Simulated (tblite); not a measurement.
# GFN1-xTB run of C2H5BrSi (SMILES C=C[SiH2]Br)

What is the vertical singlet–triplet gap of C2H5BrSi at GFN1-xTB? Input form: a Python script.

The results are computed with tblite 0.8.0.

12 further runs of the same task are left out: 12 set aside as unsound or not needed.

## (1) Starting point

The species is C2H5BrSi (9 atoms), meant as a singlet with charge 0. As SMILES, `C=C[SiH2]Br`. The shape is that of a PBE0-D4/def2-TZVP optimisation. This is one conformer, not always the lowest.

Bond lengths: C1–C2 1.330 Å, C2–Si3 1.848 Å, Si3–Br4 2.229 Å, C1–H5 1.087 Å, C1–H6 1.086 Å, C2–H7 1.088 Å, Si3–H8 1.482 Å, Si3–H9 1.482 Å. Some angles: C1–C2–Si3 121.7°, C2–Si3–Br4 110.1°, C1–C2–H7 119.0°, Si3–C2–H7 119.3°, C2–C1–H5 121.7°, C2–C1–H6 122.2°, C2–Si3–H8 112.1°, C2–Si3–H9 109.5°, Br4–Si3–H8 106.2°, Br4–Si3–H9 108.1°.

## (2) Energy and forces at GFN1-xTB

Input file job.py:

```python
import json
import numpy as np
from tblite.interface import Calculator

symbols = ["C", "C", "Si", "Br", "H", "H", "H", "H", "H"]
numbers = np.array([6, 6, 14, 35, 1, 1, 1, 1, 1])
positions = np.array([
    [-0.405800, 1.503800, -0.203200],
    [0.453600, 0.497400, -0.339700],
    [0.141700, -1.157500, 0.421400],
    [-0.025700, -2.710900, -1.167900],
    [-1.333400, 1.391900, 0.351400],
    [-0.224600, 2.482300, -0.638800],
    [1.365200, 0.657100, -0.912000],
    [1.255000, -1.586100, 1.301400],
    [-1.137400, -1.124500, 1.170100],
]) / 0.5291772

tb = Calculator("GFN1-xTB", numbers, positions, charge=0, uhf=0)
tb.set("accuracy", 0.1)
tb.add("spin-polarization", 1.0)
sp = tb.singlepoint()

print(f"Total energy: {sp.get('energy') * 627.5095:.8f} kcal/mol")
eps = np.atleast_2d(sp.get("orbital-energies")) * 27.211386
occ = np.atleast_2d(sp.get("orbital-occupations"))
filled = occ.sum(axis=0) if eps.shape[0] == 1 else occ[0]
homo = np.nonzero(filled > 0.5)[0].max()
print(f"HOMO {eps[0, homo]:.4f} eV")
if homo + 1 < eps.shape[1]:
    print(f"LUMO {eps[0, homo + 1]:.4f} eV, gap {eps[0, homo + 1] - eps[0, homo]:.4f} eV")
mu = sp.get("dipole") * 2.541746
print(f"|mu|: {np.linalg.norm(mu):.4f} D, components " + " ".join(f"{c:.4f}" for c in mu))
q = sp.get("charges")
g = sp.get("gradient")
print("atom     charge      dE/dx        dE/dy        dE/dz   (Eh/bohr)")
for i, s in enumerate(symbols):
    print(f"{s:<2}{i + 1:<3} {q[i]:9.4f} {g[i, 0]:12.7f} {g[i, 1]:12.7f} {g[i, 2]:12.7f}")
print(f"gradient norm {np.linalg.norm(g):.6f} Eh/bohr")
out = {k: np.asarray(sp.get(k)).tolist() for k in ("energy", "gradient", "charges", "dipole", "orbital-energies", "orbital-occupations")}
out.update(symbols=symbols, positions=(positions * 0.529177210903).tolist())
json.dump(out, open("results.json", "w"))
```

Command:

```console
python job.py
```

What it wrote:

```text
------------------------------------------------------------
  cycle        total energy    energy error   density error
------------------------------------------------------------
      1     -12.67013390256  -1.2812769E+01   3.5731192E-01
      2     -12.68126668921  -1.1132787E-02   2.1259088E-01
      3     -12.67176578417   9.5009050E-03   4.1474169E-02
      4     -12.68294160036  -1.1175816E-02   1.0725702E-02
      5     -12.68344918512  -5.0758476E-04   2.9180683E-03
      6     -12.68345357718  -4.3920589E-06   6.7991312E-04
      7     -12.68345565133  -2.0741463E-06   3.2818797E-04
      8     -12.68345608271  -4.3138018E-07   3.4041152E-05
      9     -12.68345608245   2.5442226E-10   2.6000859E-05
     10     -12.68345608493  -2.4764066E-09   2.2887860E-06
     11     -12.68345608492   7.3168138E-12   1.9016749E-06
------------------------------------------------------------

 total:                                   0.017 sec
Total energy: -7958.98918612 kcal/mol
HOMO -11.8070 eV
LUMO -7.3552 eV, gap 4.4518 eV
|mu|: 2.0132 D, components 0.1587 1.9040 0.6345
atom     charge      dE/dx        dE/dy        dE/dz   (Eh/bohr)
C 1     -0.0233    0.0025076   -0.0094188    0.0019849
C 2     -0.1109   -0.0040075    0.0036441   -0.0012469
Si3      0.2570    0.0030348    0.0142273   -0.0166666
Br4     -0.0700    0.0004700    0.0033875    0.0032713
H 5      0.0294   -0.0013738   -0.0023392    0.0008816
H 6      0.0253    0.0024385   -0.0003486   -0.0004545
H 7      0.0377   -0.0014866   -0.0048005    0.0023508
H 8     -0.0717    0.0082486   -0.0045438    0.0054530
H 9     -0.0734   -0.0098316    0.0001920    0.0044265
gradient norm 0.030357 Eh/bohr
```

It took 0.29 s on 1 thread of Intel Xeon at 2.70GHz, shared host.

## (3) The triplet

Input file run.py:

```python
# GFN1-xTB energy and gradient
import json
import numpy as np
from tblite.interface import Calculator

symbols = ["C", "C", "Si", "Br", "H", "H", "H", "H", "H"]
numbers = np.array([6, 6, 14, 35, 1, 1, 1, 1, 1])
positions = np.array([  # bohr
    [-0.766851, 2.841770, -0.383992],
    [0.857180, 0.939950, -0.641940],
    [0.267774, -2.187358, 0.796331],
    [-0.048566, -5.122859, -2.207011],
    [-2.519761, 2.630310, 0.664050],
    [-0.424432, 4.690867, -1.207157],
    [2.579854, 1.241739, -1.723430],
    [2.371606, -2.997295, 2.459290],
    [-2.149374, -2.124997, 2.211169],
])

tb = Calculator("GFN1-xTB", numbers, positions, charge=0, uhf=2)
tb.set("accuracy", 0.1)
tb.add("spin-polarization", 1.0)
sp = tb.singlepoint()

print(f"E(total): {sp.get('energy') * 27.211386:.8f} eV")
eps = np.atleast_2d(sp.get("orbital-energies")) * 27.211386
occ = np.atleast_2d(sp.get("orbital-occupations"))
filled = occ.sum(axis=0) if eps.shape[0] == 1 else occ[0]
homo = np.nonzero(filled > 0.5)[0].max()
print("  MO   occupation   energy/eV")
for i in range(max(0, homo - 4), min(eps.shape[1], homo + 5)):
    print(f"{i + 1:4d} {filled[i]:10.4f} {eps[0, i]:12.4f}")
mu = sp.get("dipole") * 2.541746
print(f"dipole: {np.linalg.norm(mu):.4f} D, components " + " ".join(f"{c:.4f}" for c in mu))
q = sp.get("charges")
g = sp.get("gradient")
print("atom     charge      dE/dx        dE/dy        dE/dz   (Eh/bohr)")
for i, s in enumerate(symbols):
    print(f"{s:<2}{i + 1:<3} {q[i]:9.4f} {g[i, 0]:12.7f} {g[i, 1]:12.7f} {g[i, 2]:12.7f}")
print(f"gradient norm {np.linalg.norm(g):.6f} Eh/bohr")
out = {k: np.asarray(sp.get(k)).tolist() for k in ("energy", "gradient", "charges", "dipole", "orbital-energies", "orbital-occupations")}
out.update(symbols=symbols, positions=(positions * 0.529177210903).tolist())
json.dump(out, open("results.json", "w"))
```

Command:

```console
python run.py
```

What it wrote:

```text
------------------------------------------------------------
  cycle        total energy    energy error   density error
------------------------------------------------------------
      1     -12.50637633411  -1.2649012E+01   4.1793778E-01
      2     -12.51573604593  -9.3597118E-03   2.4078450E-01
      3     -12.46569257177   5.0043474E-02   1.0438037E-01
      4     -12.52134036414  -5.5647792E-02   3.2561214E-02
      5     -12.52470387533  -3.3635112E-03   3.1862780E-02
      6     -12.52238170939   2.3221659E-03   4.5930004E-02
      7     -12.52463048761  -2.2487782E-03   2.7538011E-02
      8     -12.52599559419  -1.3651066E-03   2.5392696E-03
      9     -12.52596702262   2.8571572E-05   3.3287950E-03
     10     -12.52600260031  -3.5577694E-05   5.2722586E-04
     11     -12.52600314658  -5.4626511E-07   9.4441352E-05
     12     -12.52600315628  -9.7062340E-09   7.5571418E-05
     13     -12.52600316220  -5.9195582E-09   2.9845598E-05
     14     -12.52600316551  -3.3057166E-09   9.1622515E-06
     15     -12.52600316563  -1.2540902E-10   3.3166268E-06
     16     -12.52600316569  -5.2050808E-11   1.6756403E-06
------------------------------------------------------------

 total:                                   0.022 sec
E(total): -340.84990718 eV
  MO   occupation   energy/eV
   9     1.0000     -12.7328
  10     1.0000     -12.4619
  11     1.0000     -12.2766
  12     1.0000     -12.0094
  13     1.0000      -7.5482
  14     0.0000      -5.3583
  15     0.0000      -4.9816
  16     0.0000      -4.5006
  17     0.0000      -3.3216
dipole: 0.8993 D, components 0.2274 0.8157 0.3029
atom     charge      dE/dx        dE/dy        dE/dz   (Eh/bohr)
C 1     -0.1198    0.1008431   -0.1176530   -0.0103749
C 2     -0.0725   -0.0920736    0.1142860    0.0063344
Si3      0.2538   -0.0072956   -0.0034082   -0.0225105
Br4     -0.0531    0.0006649    0.0082161    0.0089206
H 5      0.0335    0.0026623   -0.0019636    0.0070073
H 6      0.0425   -0.0037447   -0.0016486   -0.0083401
H 7      0.0475    0.0013036    0.0040417    0.0077523
H 8     -0.0690    0.0076464   -0.0011031    0.0055550
H 9     -0.0628   -0.0100065   -0.0007673    0.0056557
gradient norm 0.216483 Eh/bohr
```

Run time: 0.28 s. Hardware: 1 thread of Intel Xeon at 2.70GHz, shared host.

## (4) What came out

At GFN1-xTB:

| quantity | value |
| --- | --- |
| singlet: total energy | -12.68346 Eh |
| singlet: dipole moment | 2.01 D |
| singlet: HOMO energy | -11.81 eV |
| singlet: LUMO energy | -7.36 eV |
| singlet: HOMO–LUMO gap | 4.45 eV |
| singlet: largest force on an atom | 1.138 eV/Å |
| triplet: total energy | -12.52600 Eh |
| triplet: dipole moment | 0.90 D |
| triplet: HOMO energy (as the program lists it) | -7.55 eV |
| triplet: LUMO energy (as the program lists it) | -5.36 eV |
| triplet: largest force on an atom | 7.986 eV/Å |
| vertical energy of the triplet above the singlet | 4.285 eV |

What this shows: At this shape the triplet lies 4.28 eV (99 kcal/mol) above the singlet. The largest force (singlet) is 1.14 eV/Å: the shape isn't a stationary point for this species at this level.
